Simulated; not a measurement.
# Eu(NC)2: plane waves, with and without spin–orbit coupling, part 4 of 4

Aim: solve Eu(NC)2 in a box with plane waves and see what spin–orbit coupling and a Hubbard U change. It is a constructed species; whether it can be made isn't addressed.

DFT PBE, plane waves, PAW, molecule in a box with 9 Å of vacuum. The steps go on from the part before.

### 5 Spin–orbit coupling and U

input.yaml reads:

```yaml
crystal:
  lattice:
    - [9.17, 0.0, 0.0]
    - [0.0, 10.1, 0.0]
    - [0.0, 0.0, 14.45]
  atoms:
    - { symbol: Eu, position: [0.50659651, 0.46156238, 0.50013633], spin: 7.0, spin_axis: [0.0, 0.0, 1.0] }
    - { symbol: "N", position: [0.49073064, 0.55402079, 0.65858685] }
    - { symbol: C, position: [0.50934569, 0.44554455, 0.68885398] }
    - { symbol: "N", position: [0.49073064, 0.55402079, 0.34168581] }
    - { symbol: C, position: [0.50934569, 0.44554455, 0.31141869] }
basis:
  ecutwfc: 420
  ecutrho_ratio: 4
kpoints:
  mp_grid: { grid: [1, 1, 1] }
hamiltonian:
  xc: pbe
  hubbard: { sites: [{ species: Eu, l: f, u_eff: 5.0 }] }
scf:
  occupations: { method: gaussian, width: 0.01 }
output:
  forces: true
  eigenvalues: true
  populations: true
  hubbard: { sites: [{ species: Eu, l: f }] }
magnetization:
  noncollinear: true
  spin_orbit: true
```

The run is started by

```sh
$ dft run input.yaml --threads 2 --pin off --max-ram 5120MiB --backend cpu --events-out ev --progress --plain --runs-dir out
```

The program printed:

```text
Warning: RAYON_NUM_THREADS=2 ignored (pool sized by the plan → 2); use --threads N
Eu: projections on atomic orbitals take those of the free atom [Kr 4d10] 4f7 5s2 5p6 5d0 6s2, of charge +0.00 (hamiltonian.pseudopotentials.projection_atoms); the dataset's partial waves leave at most 9.9e-4 of an orbital's norm unspanned inside its sphere
N: projections on atomic orbitals take those of the free atom [He] 2s2 2p3, of charge +0.00 (hamiltonian.pseudopotentials.projection_atoms); the dataset's partial waves leave at most 3.0e-12 of an orbital's norm unspanned inside its sphere
C: projections on atomic orbitals take those of the free atom [He] 2s2 2p2, of charge +0.00 (hamiltonian.pseudopotentials.projection_atoms); the dataset's partial waves leave at most 1.6e-13 of an orbital's norm unspanned inside its sphere
band count auto-derived: 50, from the close of a first SCF at 46 (N_el = 35.0; filled up to band 35; 46 by the electrons, moments and atoms)
Engine: dft, aarch64-unknown-linux-gnu
Pseudopotentials: kind: paw_fr
Pseudopotential: Eu, paw_fr, valence charge 17, recommended cutoff 420 eV (normal), Eu.paw#standard-fr
Pseudopotential: N, paw_fr, valence charge 5, recommended cutoff 420 eV (normal), N.paw#standard-fr
Pseudopotential: C, paw_fr, valence charge 4, recommended cutoff 420 eV (normal), C.paw#standard-fr
Functional definition: PBE
  parameter kappa = 0.804
  parameter beta = 0.06672455060314922
  exchange = pbe_x(kappa = kappa, mu = beta*pi^2/3)
  correlation = pbe_c(beta = beta)
Crystal: 5 atoms, lattice volume = 1338.316 Å³
Basis set: ecut = 420 eV, 26151 PW (Γ), exchange–correlation on 128×144×200 points (8 copies of the dense FFT grid, shifted against one another)
Bands: 46, of which v1, the nominal top of the filled ones, is band 35 counted from 1 (34 counted from 0)
Symmetry: 2 space group operations
Magnetic group: BNS 6.18 (UNI 25), of the structure as read, at distance tolerance 1.1e-4 Å
k-points: 1
Projection manifold: j_resolved (fully-relativistic pseudo-atomic orbitals)
Non-local potential: Eu, projectors of the file, l = 0: 3, l = 1: 4, l = 2: 4, l = 3: 6
Non-local potential: N, projectors of the file, l = 0: 2, l = 1: 4, l = 2: 2
Non-local potential: C, projectors of the file, l = 0: 2, l = 1: 4, l = 2: 2
PAW form: soft (Blöchl's): semilocal exchange-correlation on the pseudo side does not see the compensation charge
PAW one-centre angular grid: Eu, 590 points (default); XC on 64 Gauss nodes
PAW one-centre angular grid: N, 110 points (default); XC on 64 Gauss nodes
PAW one-centre angular grid: C, 110 points (default); XC on 64 Gauss nodes
Initial density: superposition of atomic densities (neutral atoms: chi_scale 0, normalization atom)
Starting moments: Σ|m| = 7 μB on 1 of 5 sites
Initial wavefunctions: pseudopotential atomic-orbital guess
Functional: x = pbe(κ = 0.804, μ = 0.2195149727645171), c = pbe(β = 0.06672455060314922)
SCF iter   1: F=—  HF=-10047.473741 eV  |F-HF|=—  |Δ(HF+E_count)|=         —  Δρ=9.82e-2  dr2=1.83e1  dr2_m=2.96e1  ethr=3.10e-3  |M|=6.98e0 ∫|m|=7.07e0 μB  |m|>n=1.5e-1 m-floor=1.5e-1 τ_xc=0.0e0 mc-row=1.5e-1  β_m=1.00  ⟨swp⟩=6.0  Hψ=246  notcnv=0
preconditioner: auto → Resta (q_TF=auto, 1.486 Å⁻¹)  ε∞=1.4  [insulator: Δε(μ)=4.615 eV  Ē_g=7.967 eV  σ=0.010 eV  W_gap=1.00  n_scr=78 (ndim 8)  ℏωp=4.9 eV  f_vac=0.801  D(μ)=0.00/eV (n_scr^D=0)  ε∞_Penn≈1.4  vacuum switching on, ρ_ref=4.6e-3 e/Å³]
spin=Noncollinear: Resta preconditioning applied to the charge; magnetization (m_x, m_y, m_z) channels mix plain (no charge-response kernel on spin).
SCF iter   2: F=—  HF=-10035.979402 eV  |F-HF|=—  |Δ(HF+E_count)|=    1.15e1  Δρ=1.63e-2  dr2=4.08e0  dr2_m=4.73e-1  ethr=3.10e-3  |M|=6.98e0 ∫|m|=7.05e0 μB  |m|>n=4.3e-1 m-floor=4.3e-1 τ_xc=3.2e-4 mc-row=4.3e-1 uncertified=272068  β_m=1.00  ⟨swp⟩=7.0  Hψ=149  notcnv=0  defer=5
SCF iter   3: F=—  HF=-10037.476223 eV  |F-HF|=—  |Δ(HF+E_count)|=    1.50e0  Δρ=7.20e-3  dr2=5.46e-1  dr2_m=1.24e-2  ethr=3.10e-3  |M|=6.97e0 ∫|m|=7.08e0 μB  |m|>n=3.5e-1 m-floor=3.5e-1 τ_xc=4.8e-4 mc-row=3.5e-1 uncertified=142819  β_m=1.00  ⟨swp⟩=6.0  Hψ=101  notcnv=0  defer=5
SCF iter   4: F=—  HF=-10040.407177 eV  |F-HF|=—  |Δ(HF+E_count)|=    2.93e0  Δρ=4.64e-3  dr2=1.86e-1  dr2_m=6.64e-3  ethr=1.56e-3  |M|=6.97e0 ∫|m|=7.07e0 μB  |m|>n=3.9e-1 m-floor=4.0e-1 τ_xc=7.6e-4 mc-row=4.0e-1 uncertified=305268  β_m=0.30  ⟨swp⟩=17.0  Hψ=194  notcnv=0  defer=4
SCF iter   5: F=—  HF=-10041.928307 eV  |F-HF|=—  |Δ(HF+E_count)|=    1.52e0  Δρ=2.03e-3  dr2=2.36e-2  dr2_m=1.27e-2  ethr=5.30e-4  |M|=6.97e0 ∫|m|=7.05e0 μB  |m|>n=3.9e-1 m-floor=3.9e-1 τ_xc=8.8e-4 mc-row=3.9e-1 uncertified=507840  β_m=0.30  ⟨swp⟩=7.0  Hψ=124  notcnv=0  defer=5
SCF iter   6: F=—  HF=-10042.563042 eV  |F-HF|=—  |Δ(HF+E_count)|=   6.35e-1  Δρ=1.80e-3  dr2=2.27e-3  dr2_m=9.90e-3  ethr=6.74e-5  |M|=6.97e0 ∫|m|=7.05e0 μB  |m|>n=5.1e-1 m-floor=5.1e-1 τ_xc=1.0e-3 mc-row=5.1e-1 uncertified=438786  β_m=0.30  ⟨swp⟩=7.0  Hψ=129  notcnv=0  defer=5
SCF iter   7: F=—  HF=-10042.932672 eV  |F-HF|=—  |Δ(HF+E_count)|=   3.70e-1  Δρ=1.71e-3  dr2=8.92e-4  dr2_m=8.94e-3  ethr=6.48e-6  |M|=6.97e0 ∫|m|=7.05e0 μB  |m|>n=5.3e-1 m-floor=5.3e-1 τ_xc=1.1e-3 mc-row=5.3e-1 uncertified=429666  β_m=0.30  ⟨swp⟩=6.0  Hψ=148  notcnv=0  defer=5
SCF iter   8: F=—  HF=-10043.104898 eV  |F-HF|=—  |Δ(HF+E_count)|=   1.72e-1  Δρ=1.41e-3  dr2=2.90e-4  dr2_m=6.15e-3  ethr=2.55e-6  |M|=6.97e0 ∫|m|=7.05e0 μB  |m|>n=5.5e-1 m-floor=5.5e-1 τ_xc=1.3e-3 mc-row=5.5e-1 uncertified=423397  β_m=0.30  ⟨swp⟩=9.0  Hψ=156  notcnv=0  defer=4
SCF iter   9: F=—  HF=-10043.186962 eV  |F-HF|=—  |Δ(HF+E_count)|=   8.21e-2  Δρ=1.25e-3  dr2=9.37e-5  dr2_m=4.82e-3  ethr=8.28e-7  |M|=6.97e0 ∫|m|=7.05e0 μB  |m|>n=5.3e-1 m-floor=5.3e-1 τ_xc=1.3e-3 mc-row=5.3e-1 uncertified=454274  β_m=0.30  ⟨swp⟩=11.0  Hψ=152  notcnv=0  defer=3
Mixer restart at iter 9: flushing history
spin-set hold released at iteration 9 (site moments contracting): the magnetisation degrees of freedom join the quasi-Newton model from the next iteration; the mixer history was flushed
[... 4 lines left out ...]
SCF iter  14: F=—  HF=-10043.269777 eV  |F-HF|=—  |Δ(HF+E_count)|=   3.94e-5  Δρ=5.35e-5  dr2=4.61e-5  dr2_m=1.37e-6  ethr=3.34e-8  |M|=6.96e0 ∫|m|=7.04e0 μB  |m|>n=4.6e-4 m-floor=4.7e-4 τ_xc=9.3e-4 mc-row=4.7e-4 uncertified=4449  β_m=0.70  ⟨swp⟩=6.0  Hψ=136  notcnv=0  defer=3
SCF iter  15: F=—  HF=-10043.269778 eV  |F-HF|=—  |Δ(HF+E_count)|=   1.02e-6  Δρ=2.84e-5  dr2=1.59e-5  dr2_m=4.87e-7  ethr=3.34e-8  |M|=6.96e0 ∫|m|=7.04e0 μB  |m|>n=1.1e-5 m-floor=1.1e-5 τ_xc=9.4e-4 mc-row=1.1e-5 uncertified=613  β_m=0.59  ⟨swp⟩=3.0  Hψ=92  notcnv=0  defer=3
SCF iter  16: F=—  HF=-10043.269776 eV  |F-HF|=—  |Δ(HF+E_count)|=   1.22e-6  Δρ=6.79e-6  dr2=8.02e-8  dr2_m=3.46e-7  ethr=2.86e-10  |M|=6.96e0 ∫|m|=7.04e0 μB  |m|>n=8.1e-7 m-floor=1.1e-6 τ_xc=9.5e-4 mc-row=1.1e-6 uncertified=482  β_m=0.80  ⟨swp⟩=39.0  Hψ=625  notcnv=0
SCF iter  17: F=—  HF=-10043.269778 eV  |F-HF|=—  |Δ(HF+E_count)|=   1.89e-6  Δρ=2.83e-6  dr2=3.75e-8  dr2_m=5.23e-8  ethr=2.29e-10  |M|=6.96e0 ∫|m|=7.04e0 μB  |m|>n=0.0e0 m-floor=0.0e0 τ_xc=9.6e-4 mc-row=0.0e0 uncertified=196  β_m=0.90  ⟨swp⟩=13.0  Hψ=284  notcnv=0
SCF iter  18: F=—  HF=-10043.269779 eV  |F-HF|=—  |Δ(HF+E_count)|=   2.98e-7  Δρ=2.69e-6  dr2=1.41e-7  dr2_m=9.08e-9  ethr=1.07e-10  |M|=6.96e0 ∫|m|=7.04e0 μB  |m|>n=0.0e0 m-floor=0.0e0 τ_xc=9.6e-4 mc-row=0.0e0 uncertified=147  β_m=0.77  ⟨swp⟩=10.0  Hψ=253  notcnv=0
SCF iter  19: F=-10043.269779 eV  HF=-10043.269779 eV  |F-HF|=1.80e-10  |Δ(HF+E_count)|=   6.65e-9  Δρ=2.14e-7  dr2=7.14e-10  dr2_m=1.61e-10  ethr=1.07e-10  |M|=6.96e0 ∫|m|=7.04e0 μB  |m|>n=0.0e0 m-floor=0.0e0 τ_xc=9.7e-4 mc-row=0.0e0 uncertified=169  ⟨swp⟩=7.0  Hψ=254  notcnv=0
SCF 1, on 46 bands, converged in 19 iterations: F = -10043.269779 eV; the run's SCF on all bands comes behind
The result of the SCF on 46 bands, without a stress, told ahead of the SCF on all bands, whose result is the run's:
SCF converged after 19 iterations
Magnetization: |M| = 6.9583 μB,  M = (-0.0000, -0.0000, +6.9583) μB
Absolute magnetization: 7.0394 μB (∫|m|, with the PAW one-centre terms)
  site 0: m = (-0.0000, -0.0000, +6.7065) μB, |m| = 6.7065 μB  (R = 1.02 Å)
  site 1: m = (+0.0000, -0.0000, -0.0060) μB, |m| = 0.0060 μB  (R = 0.49 Å)
  site 2: m = (+0.0000, -0.0000, -0.0025) μB, |m| = 0.0025 μB  (R = 0.49 Å)
  site 3: m = (-0.0000, +0.0000, -0.0060) μB, |m| = 0.0060 μB  (R = 0.49 Å)
  site 4: m = (-0.0000, +0.0000, -0.0025) μB, |m| = 0.0025 μB  (R = 0.49 Å)
Free energy (F): -10043.269779 eV
Harris-Foulkes:  -10043.269779 eV  (|F-HF|=1.80e-10)
Internal energy: -10043.269779 eV  (E = F + TS)
E sigma→0 (E₀):  -10043.269779 eV
Fermi energy:    -4.353894 eV
--- Per-component energies (eV) ---
  E_band       = -486.232257
  E_kinetic    = 768.378974
  E_local      = -7884.384308  (includes V_loc(G=0)·N_el)
  E_nonlocal   = 637.437661
  E_hartree    = 3376.411786
  E_xc         = -383.450615
  E_vxc        = -460.556807  (∫ρ·V_xc dr)
  E_hubbard    = 0.057537  (on-site DFT+U / exact-exchange correction)
  E_vhub       = -17.386546  (the Hubbard potential's part of the band-sum identity)
  E_paw        = -6855.614454  (= ΣΔE_a)
  E_vpaw       = -282.546618  (= ΣTr[D̂ρ^β])
  E_aug_tail   = 0.000203  (compensation charges beyond the density's cutoff)
  E_ewald      = 297.893438
  E_smearing   = -0.000000  (= −TS)
  E_closure    = 0.000000  (closes the sum)
  Σ components = -10043.269779   (vs F -10043.269779, Δ=0.00e0)
--- Hubbard shell moments (per corrected site; Tr N, ν in electrons; μ in μ_B) ---
  shell 0: Tr N=7.0006  μ_S=(+0.0000, -0.0000, +6.9391)  μ_L=(+0.0000, +0.0000, +0.0179)  μ=(+0.0000, +0.0000, +6.9570)  ν=0.1936 along (+0.000, +0.000, +1.000)
--- Forces (eV/Å), atoms counted from 1 ---
  atom   1  Eu    -0.00953693     0.07364525     0.00000000
  atom   2  N      0.11122511    -0.72473331     0.03653581
  atom   3  C     -0.10645864     0.68792103    -0.38399305
  atom   4  N      0.11122511    -0.72473331    -0.03653581
  atom   5  C     -0.10645864     0.68792103     0.38399305
  max |Σ_I F_I| component: 2.07e-5 eV/Å
--- Band table (eV) ---
  k-point 0: bands = ["-45.6879", "-42.5516", "-26.8259", "-26.0217", "-23.5985", "-22.6515", "-22.4513", "-21.5770", "-21.4193", "-21.1960", "-20.9216", "-20.3985", "-9.7294", "-9.7076", "-9.6377", "-9.5755", "-8.3736", "-8.2814", "-7.7329", "-7.7005", "-7.6735", "-7.6641", "-7.5491", "-7.4656", "-6.9270", "-6.7235", "-6.4930", "-6.3912", "-6.3884", "-6.3201", "-6.2714", "-6.1410", "-6.0987", "-6.0684", "-6.0178", "-2.6900", "-2.2215", "-1.9911", "-1.9378", "-1.7166", "-1.4651", "-1.2968", "-0.9927", "-0.9273", "-0.4971", "-0.3271"]
Bands: 50, of which v1, the nominal top of the filled ones, is band 35 counted from 1 (34 counted from 0)
Projection manifold: j_resolved (fully-relativistic pseudo-atomic orbitals)
Initial density: handed on by an earlier stage of this run
Starting moments: Σ|m| = 7 μB on 1 of 5 sites; this step starts from the density that it was given
iter 1 solved again at ethr=4.50e-7 eV; its pass at ethr=3.10e-3 eV (dr2=1.58e-4 eV) is discarded
SCF iter   1: F=—  HF=-10043.269777 eV  |F-HF|=—  |Δ(HF+E_count)|=         —  Δρ=1.58e-6  dr2=1.76e-8  dr2_m=4.06e-9  ethr=4.50e-7  |M|=6.96e0 ∫|m|=7.04e0 μB  |m|>n=0.0e0 m-floor=0.0e0 τ_xc=9.7e-4 mc-row=0.0e0 uncertified=219  β_m=0.30  ⟨swp⟩=6.0  Hψ=654  notcnv=0  defer=4
eigensolver tolerance schedule: the retry pair's looser diagonalisation over-reported the residual by 8956.40 of it (diagonalisation noise at an unbounded share of the residual, at the tolerance the schedule requests for it); recorded, not acted on — ethr = c·dr2/N_el stays at c = 1.0e-1
preconditioner: auto → Resta (q_TF=auto, 1.486 Å⁻¹)  ε∞=1.6  [insulator: Δε(μ)=3.328 eV  Ē_g=6.382 eV  σ=0.010 eV  W_gap=1.00  n_scr=78 (ndim 8)  ℏωp=4.9 eV  f_vac=0.857  D(μ)=0.00/eV (n_scr^D=0)  ε∞_Penn≈1.6  vacuum switching on, ρ_ref=3.0e-3 e/Å³]
spin=Noncollinear: Resta preconditioning applied to the charge; magnetization (m_x, m_y, m_z) channels mix plain (no charge-response kernel on spin).
SCF iter   2: F=—  HF=-10043.269779 eV  |F-HF|=—  |Δ(HF+E_count)|=   1.92e-6  Δρ=1.09e-6  dr2=1.61e-8  dr2_m=3.89e-10  ethr=5.03e-11  |M|=6.96e0 ∫|m|=7.04e0 μB  |m|>n=0.0e0 m-floor=0.0e0 τ_xc=9.7e-4 mc-row=0.0e0 uncertified=188  β_m=0.27  ⟨swp⟩=25.0  Hψ=390  notcnv=0
SCF iter   3: F=-10043.269779 eV  HF=-10043.269779 eV  |F-HF|=2.53e-10  |Δ(HF+E_count)|=   3.00e-9  Δρ=4.21e-7  dr2=1.49e-9  dr2_m=1.81e-10  ethr=4.60e-11  |M|=6.96e0 ∫|m|=7.04e0 μB  |m|>n=0.0e0 m-floor=0.0e0 τ_xc=9.7e-4 mc-row=0.0e0 uncertified=170  ⟨swp⟩=4.0  Hψ=183  notcnv=0
SCF 2 converged in 3 iterations: F = -10043.269779 eV  dr2 = 1.49e-9
SCF converged after 22 iterations (19 of them on 46 bands)
Magnetization: |M| = 6.9583 μB,  M = (+0.0000, +0.0000, +6.9583) μB
Absolute magnetization: 7.0394 μB (∫|m|, with the PAW one-centre terms)
  site 0: m = (+0.0000, +0.0000, +6.7065) μB, |m| = 6.7065 μB  (R = 1.02 Å)
  site 1: m = (+0.0000, -0.0000, -0.0060) μB, |m| = 0.0060 μB  (R = 0.49 Å)
  site 2: m = (+0.0000, -0.0000, -0.0025) μB, |m| = 0.0025 μB  (R = 0.49 Å)
  site 3: m = (-0.0000, +0.0000, -0.0060) μB, |m| = 0.0060 μB  (R = 0.49 Å)
  site 4: m = (-0.0000, +0.0000, -0.0025) μB, |m| = 0.0025 μB  (R = 0.49 Å)
Free energy (F): -10043.269779 eV
Harris-Foulkes:  -10043.269779 eV  (|F-HF|=2.53e-10)
Internal energy: -10043.269779 eV  (E = F + TS)
E sigma→0 (E₀):  -10043.269779 eV
Fermi energy:    -4.353904 eV
--- Per-component energies (eV) ---
  E_band       = -486.232858
  E_kinetic    = 768.378858
  E_local      = -7884.385134  (includes V_loc(G=0)·N_el)
  E_nonlocal   = 637.437844
  E_hartree    = 3376.412510
  E_xc         = -383.450598
  E_vxc        = -460.556780  (∫ρ·V_xc dr)
  E_hubbard    = 0.057537  (on-site DFT+U / exact-exchange correction)
  E_vhub       = -17.386545  (the Hubbard potential's part of the band-sum identity)
  E_paw        = -6855.614437  (= ΣΔE_a)
  E_vpaw       = -282.546791  (= ΣTr[D̂ρ^β])
  E_aug_tail   = 0.000203  (compensation charges beyond the density's cutoff)
  E_ewald      = 297.893438
  E_smearing   = -0.000000  (= −TS)
  E_closure    = -0.000000  (closes the sum)
  Σ components = -10043.269779   (vs F -10043.269779, Δ=0.00e0)
--- Hubbard shell moments (per corrected site; Tr N, ν in electrons; μ in μ_B) ---
  shell 0: Tr N=7.0006  μ_S=(+0.0000, -0.0000, +6.9391)  μ_L=(+0.0000, +0.0000, +0.0179)  μ=(+0.0000, +0.0000, +6.9570)  ν=0.1936 along (+0.000, +0.000, +1.000)
--- Forces (eV/Å), atoms counted from 1 ---
  atom   1  Eu    -0.00953999     0.07366804     0.00000000
  atom   2  N      0.11122172    -0.72471065     0.03652157
  atom   3  C     -0.10645073     0.68787100    -0.38398464
  atom   4  N      0.11122172    -0.72471065    -0.03652157
  atom   5  C     -0.10645073     0.68787100     0.38398464
  max |Σ_I F_I| component: 1.13e-5 eV/Å
--- Band table (eV) ---
  k-point 0: bands = ["-45.6879", "-42.5517", "-26.8260", "-26.0217", "-23.5985", "-22.6516", "-22.4513", "-21.5771", "-21.4193", "-21.1960", "-20.9216", "-20.3985", "-9.7294", "-9.7076", "-9.6377", "-9.5755", "-8.3735", "-8.2814", "-7.7329", "-7.7005", "-7.6735", "-7.6641", "-7.5491", "-7.4656", "-6.9271", "-6.7236", "-6.4931", "-6.3913", "-6.3884", "-6.3202", "-6.2715", "-6.1410", "-6.0987", "-6.0684", "-6.0178", "-2.6900", "-2.2215", "-1.9911", "-1.9378", "-1.7166", "-1.4651", "-1.2968", "-0.9927", "-0.9273", "-0.4971", "-0.3271", "-0.1382", "-0.0712", "0.1736", "0.3519"]
Occupation matrices written to <dir>
--- Löwdin populations: 5 sites ---
  site symbol       q [e]
     0     Eu     15.9166
     1      N      5.2771
     2      C      4.1227
     3      N      5.2771
     4      C      4.1227
  spilling = 0.008110 (of n_electrons = 35.000000)
--- Occupation matrices: 1 shell (run DFT+U table (all-electron-ortho-atomic); ε = 2.69e-3) ---
  Eu0 f_4F: site group Cs (m)
  Eu0 f_4F spinor Tr n = 7.0006  λ = 0.000 0.000 0.000 0.001 0.002 0.004 0.005 0.993 0.999 0.999 0.999 0.999 1.000 1.000  [7× z3 0.14 E1/2(1.00) | yz2 0.97 E1/2(1.00) | 6× x(x2-3y2) 0.17 E1/2(1.00)]
  Tr n, λ and their labels are of the run-group-symmetrised matrices; stabiliser: 2 of 4 elements of G0×{1,Θ} (closed), max defect 8.4e-16 at τ = 5.7e-4
```

Run time: 4.2 min. Hardware: 2 threads of Arm Neoverse N1, shared host; peak memory 2.1 GiB.

Levels from the highest filled one (eV). Filled: -0.71, -0.48, -0.37, -0.37, -0.30, -0.25, -0.12, -0.08, -0.05, 0.00. Empty: 3.33, 3.80, 4.03, 4.08, 4.30, 4.55, 4.72, 5.03.

The f shell of Eu1 holds 7.00 electrons, with a spin moment of 6.94 μB and an orbital moment of 0.02 μB, along it.

### 6 Results

What follows sums up all 4 parts.

| run | gap (eV) | largest force component (eV/Å) | time |
| --- | --- | --- | --- |
| scalar-relativistic | 1.32 | 0.69 | 19 s |
| spin–orbit coupling | 1.22 | 0.69 | 2.1 min |
| scalar-relativistic, with U | 3.34 | 0.73 | 22 s |
| spin–orbit coupling and U | 3.33 | 0.72 | 4.2 min |

Spin–orbit coupling changes the gap between the highest filled and lowest empty level from 1.32 to 1.22 eV, at 6.7 times the wall time. The U moves it from 1.32 to 3.34 eV without spin–orbit coupling. The geometry was relaxed with PBE in Gaussian bases, so forces remain. Levels near the vacuum level depend on the box. The open shells may stand above their lowest state.
